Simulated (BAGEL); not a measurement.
# C3H9Ga (SMILES C[Ga](C)C): a chain of runs

Wanted: the energy (HF/def2-SVP), then a single-point energy (NEVPT2(2,2)/def2-SVP) of C3H9Ga. 

The results are computed with BAGEL 1.2.2.

1 further run of the same task is left out (set aside as unsound or not needed).

## Step 1: The system as given

C3H9Ga has 13 atoms, charge 0, and is taken as a singlet. SMILES: `C[Ga](C)C`. At this shape a bond of the SMILES string is far longer than usual.

Bond lengths: C1–Ga2 1.976 Å, Ga2–C3 1.976 Å, Ga2–C4 1.976 Å, C1–H5 1.092 Å, C1–H6 1.096 Å, C1–H7 1.092 Å, C3–H8 1.092 Å, C3–H9 1.092 Å, C3–H10 1.096 Å, C4–H11 1.092 Å, C4–H12 1.096 Å. Some angles: C1–Ga2–C3 119.7°, C1–Ga2–C4 120.1°, C3–Ga2–C4 120.1°, Ga2–C1–H5 111.9°, Ga2–C1–H6 109.2°, Ga2–C1–H7 112.2°, Ga2–C3–H8 111.9°, Ga2–C3–H9 112.2°, Ga2–C3–H10 109.2°, Ga2–C4–H11 112.0°.

## Step 2: A single-point energy at HF/def2-SVP (density fitting with svp-jkfit) (run 1)

hf.json

```json
{ "bagel" : [

{
  "title" : "molecule",
  "basis" : "svp",
  "df_basis" : "svp-jkfit",
  "geometry" : [
    { "atom" : "C", "xyz" : [    -2.69274634,     6.20813960,    -2.60775402 ] },
    { "atom" : "Ga", "xyz" : [    -1.90367230,     3.03725475,    -0.79985304 ] },
    { "atom" : "C", "xyz" : [     0.69158307,     3.03381545,     1.88525881 ] },
    { "atom" : "C", "xyz" : [    -3.82318051,    -0.07493520,    -1.55532775 ] },
    { "atom" : "H", "xyz" : [    -1.02489296,     7.40395829,    -2.82609298 ] },
    { "atom" : "H", "xyz" : [    -4.07657389,     7.29068811,    -1.51284671 ] },
    { "atom" : "H", "xyz" : [    -3.51619450,     5.86194178,    -4.46739571 ] },
    { "atom" : "H", "xyz" : [     2.20874969,     4.37623910,     1.49138320 ] },
    { "atom" : "H", "xyz" : [     1.51144075,     1.16277872,     2.17416014 ] },
    { "atom" : "H", "xyz" : [    -0.17822007,     3.60749851,     3.67414915 ] },
    { "atom" : "H", "xyz" : [    -4.45217585,    -0.13780639,    -3.51964136 ] },
    { "atom" : "H", "xyz" : [    -5.51913412,    -0.13310097,    -0.36939232 ] },
    { "atom" : "H", "xyz" : [    -0.77093267,    -4.84429402,    -0.40908791 ] }
  ]
},

{
  "title" : "hf"
},

{
  "title" : "print",
  "file" : "orbitals.molden",
  "orbitals" : true
}

]}
```

Started as:

```console
$ BAGEL_NUM_THREADS=1 BAGEL hf.json > hf.out
```

What it wrote:

```text
* using 1 threads per process

  ===============================================================
  ===============================================================

  *** Geometry ***

  { "atom" : "C", "xyz" : [     -2.692746,      6.208140,     -2.607754 ] },
  { "atom" : "Ga", "xyz" : [     -1.903672,      3.037255,     -0.799853 ] },
  { "atom" : "C", "xyz" : [      0.691583,      3.033815,      1.885259 ] },
  { "atom" : "C", "xyz" : [     -3.823181,     -0.074935,     -1.555328 ] },
  { "atom" : "H", "xyz" : [     -1.024893,      7.403958,     -2.826093 ] },
  { "atom" : "H", "xyz" : [     -4.076574,      7.290688,     -1.512847 ] },
  { "atom" : "H", "xyz" : [     -3.516195,      5.861942,     -4.467396 ] },
  { "atom" : "H", "xyz" : [      2.208750,      4.376239,      1.491383 ] },
  { "atom" : "H", "xyz" : [      1.511441,      1.162779,      2.174160 ] },
  { "atom" : "H", "xyz" : [     -0.178220,      3.607499,      3.674149 ] },
  { "atom" : "H", "xyz" : [     -4.452176,     -0.137806,     -3.519641 ] },
  { "atom" : "H", "xyz" : [     -5.519134,     -0.133101,     -0.369392 ] },
  { "atom" : "H", "xyz" : [     -0.770933,     -4.844294,     -0.409088 ] },

  Number of auxiliary basis functions:      653

  Since a DF basis is specified, we compute 2- and 3-index integrals:
    o Being stored without compression. Storage requirement is 0.074 GB

  Number of basis functions:      119
  Number of electrons      :       58

    * METHOD: MOLECULE                             0.58

  *** RHF ***

  === Nuclear Repulsion ===
   265.2004083158

      * DIIS with orbital gradients will be used.

  === RHF iteration (svp) ===
      0      -2041.09356331          0.01627506           0.20
      1      -2041.20684610          0.01521714           0.19
      2      -2041.48688607          0.00222658           0.19
      3      -2041.49368377          0.00163248           0.19
      4      -2041.49710636          0.00028390           0.19
      5      -2041.49730523          0.00013185           0.19
      6      -2041.49734192          0.00005907           0.19
      7      -2041.49735339          0.00001611           0.19
      8      -2041.49735426          0.00000830           0.20
      9      -2041.49735460          0.00000392           0.21
     10      -2041.49735467          0.00000152           0.21
     11      -2041.49735468          0.00000069           0.21
     12      -2041.49735468          0.00000025           0.21
     13      -2041.49735468          0.00000013           0.21
     14      -2041.49735468          0.00000005           0.20
     15      -2041.49735468          0.00000002           0.20
     16      -2041.49735468          0.00000001           0.20
    * SCF iteration converged.

    * Permanent dipole moment:
           (    0.846096,    -1.680292,     0.324395) a.u.

    * METHOD: HF                                   3.79

    * METHOD: PRINT                                0.04

  ===============================================================
```

It took 4.8 s on 1 thread of Arm Neoverse V1, shared host; peak memory 0.24 GiB.

## Step 3: The energy at NEVPT2(2,2)/def2-SVP (density fitting with svp-jkfit) (run 2)

input.json

```json
{ "bagel": [

{
  "title": "molecule",
  "basis": "svp",
  "df_basis": "svp-jkfit",
  "geometry": [
    { "atom": "C", "xyz": [    -2.69274634,     6.20813960,    -2.60775402 ] },
    { "atom": "Ga", "xyz": [    -1.90367230,     3.03725475,    -0.79985304 ] },
    { "atom": "C", "xyz": [     0.69158307,     3.03381545,     1.88525881 ] },
    { "atom": "C", "xyz": [    -3.82318051,    -0.07493520,    -1.55532775 ] },
    { "atom": "H", "xyz": [    -1.02489296,     7.40395829,    -2.82609298 ] },
    { "atom": "H", "xyz": [    -4.07657389,     7.29068811,    -1.51284671 ] },
    { "atom": "H", "xyz": [    -3.51619450,     5.86194178,    -4.46739571 ] },
    { "atom": "H", "xyz": [     2.20874969,     4.37623910,     1.49138320 ] },
    { "atom": "H", "xyz": [     1.51144075,     1.16277872,     2.17416014 ] },
    { "atom": "H", "xyz": [    -0.17822007,     3.60749851,     3.67414915 ] },
    { "atom": "H", "xyz": [    -4.45217585,    -0.13780639,    -3.51964136 ] },
    { "atom": "H", "xyz": [    -5.51913412,    -0.13310097,    -0.36939232 ] },
    { "atom": "H", "xyz": [    -0.77093267,    -4.84429402,    -0.40908791 ] }
  ]
},

{
  "title": "hf"
},

{
  "title": "casscf",
  "nstate": 1,
  "nact": 2,
  "nclosed": 28,
  "active": [29, 30],
  "maxiter": 200,
  "natocc": true
},

{
  "title": "nevpt2",
  "nstate": 1,
  "nact": 2,
  "nclosed": 28,
  "active": [29, 30],
  "maxiter": 200,
  "natocc": true,
  "ncore": 12
},

{
  "title": "print",
  "file": "orbitals.molden",
  "orbitals": true
}

]}
```

Started as:

```console
$ BAGEL_NUM_THREADS=1 BAGEL input.json > input.out
```

What it wrote:

```text
* using 1 threads per process

  ===============================================================
  ===============================================================

  *** Geometry ***

  { "atom" : "C", "xyz" : [     -2.692746,      6.208140,     -2.607754 ] },
  { "atom" : "Ga", "xyz" : [     -1.903672,      3.037255,     -0.799853 ] },
  { "atom" : "C", "xyz" : [      0.691583,      3.033815,      1.885259 ] },
  { "atom" : "C", "xyz" : [     -3.823181,     -0.074935,     -1.555328 ] },
  { "atom" : "H", "xyz" : [     -1.024893,      7.403958,     -2.826093 ] },
  { "atom" : "H", "xyz" : [     -4.076574,      7.290688,     -1.512847 ] },
  { "atom" : "H", "xyz" : [     -3.516195,      5.861942,     -4.467396 ] },
  { "atom" : "H", "xyz" : [      2.208750,      4.376239,      1.491383 ] },
  { "atom" : "H", "xyz" : [      1.511441,      1.162779,      2.174160 ] },
  { "atom" : "H", "xyz" : [     -0.178220,      3.607499,      3.674149 ] },
  { "atom" : "H", "xyz" : [     -4.452176,     -0.137806,     -3.519641 ] },
  { "atom" : "H", "xyz" : [     -5.519134,     -0.133101,     -0.369392 ] },
  { "atom" : "H", "xyz" : [     -0.770933,     -4.844294,     -0.409088 ] },

  Number of auxiliary basis functions:      653

  Since a DF basis is specified, we compute 2- and 3-index integrals:
    o Being stored without compression. Storage requirement is 0.074 GB

  Number of basis functions:      119
  Number of electrons      :       58

    * METHOD: MOLECULE                             0.59

  *** RHF ***

  === Nuclear Repulsion ===
   265.2004083158

      * DIIS with orbital gradients will be used.

  === RHF iteration (svp) ===
      0      -2041.09356331          0.01627506           0.20
      1      -2041.20684610          0.01521714           0.19
      2      -2041.48688607          0.00222658           0.20
      3      -2041.49368377          0.00163248           0.19
      4      -2041.49710636          0.00028390           0.19
      5      -2041.49730523          0.00013185           0.19
      6      -2041.49734192          0.00005907           0.21
      7      -2041.49735339          0.00001611           0.21
      8      -2041.49735426          0.00000830           0.21
      9      -2041.49735460          0.00000392           0.21
     10      -2041.49735467          0.00000152           0.20
     11      -2041.49735468          0.00000069           0.21
     12      -2041.49735468          0.00000025           0.20
     13      -2041.49735468          0.00000013           0.19
     14      -2041.49735468          0.00000005           0.19
     15      -2041.49735468          0.00000002           0.19
     16      -2041.49735468          0.00000001           0.19
    * SCF iteration converged.

    * Permanent dipole moment:
           (    0.846096,    -1.680292,     0.324395) a.u.

    * METHOD: HF                                   3.84

  ---------------------------
      CASSCF calculation
  ---------------------------

    ==== Active orbitals : =====
         Orbital 29
         Orbital 30
    ============================

    * nstate   :      1
    * nclosed  :     28
    * nact     :      2
    * nvirt    :     89
  === CASSCF iteration (svp) ===

    * Using the second-order algorithm

      0  0     -2041.58246970     5.34e-03      0.05

      1  0     -2041.61768776     7.37e-04      1.20

      2  0     -2041.61827237     1.50e-04      1.17

      3  0     -2041.61829128     3.38e-05      1.21

      4  0     -2041.61829221     7.56e-06      1.15

      5  0     -2041.61829226     1.69e-06      1.20

      6  0     -2041.61829226     3.77e-07      1.12

      7  0     -2041.61829226     8.43e-08      1.11

      8  0     -2041.61829226     1.88e-08      0.95

      9  0     -2041.61829226     4.20e-09      0.88

    * Second-order optimization converged. *

     guess   0:   closed 1.                   open ..

  === FCI iteration ===

      0  0     -2041.47125713     9.97e-02      0.00
      1  0     -2041.61422487     1.96e-02      0.00
      2  0 *   -2041.61829226     5.80e-16      0.00

     * ci vector, state   0, <S^2> = 0.0000
       2.     0.8016333674
       .2    -0.5978159786

    * METHOD: CASSCF                              10.46

    * freezing 12 orbitals

  === DF-NEVPT2 calculation ===

    * 3-index integral transformation done
    * assembly done

      NEVPT2 correlation energy:   -0.6269801979      0.59

          (+0)     -0.5831403520
          (+0)'    -0.0066883172
          (+1)     -0.0072754072
          (+1)'    -0.0000000000
          (+2)     -0.0000684533
          (-1)     -0.0296243516
          (-1)'     0.0000000000
          (-2)     -0.0001833166

      NEVPT2 total energy:       -2042.2452724604

    * METHOD: NEVPT2                               0.96

    * METHOD: PRINT                                0.04

  ===============================================================
```

Run time: 16 s. Hardware: 1 thread of Arm Neoverse V1, shared host; peak memory 0.24 GiB.

## Step 4: Results

| quantity | value |
| --- | --- |
| run 1, HF/def2-SVP: total energy | -2041.49735 Eh |
| run 1, HF/def2-SVP: dipole moment | 4.85 D |
| run 1, HF/def2-SVP: HOMO energy | -7.35 eV |
| run 1, HF/def2-SVP: LUMO energy | -0.90 eV |
| run 1, HF/def2-SVP: HOMO–LUMO gap | 6.45 eV |
| run 2, NEVPT2(2,2)/def2-SVP: total energy | -2042.24527 Eh |

What this shows: One bond (run 1, HF/def2-SVP) is far stretched, which a spin-restricted single reference describes badly; a broken-symmetry solution may lie lower.
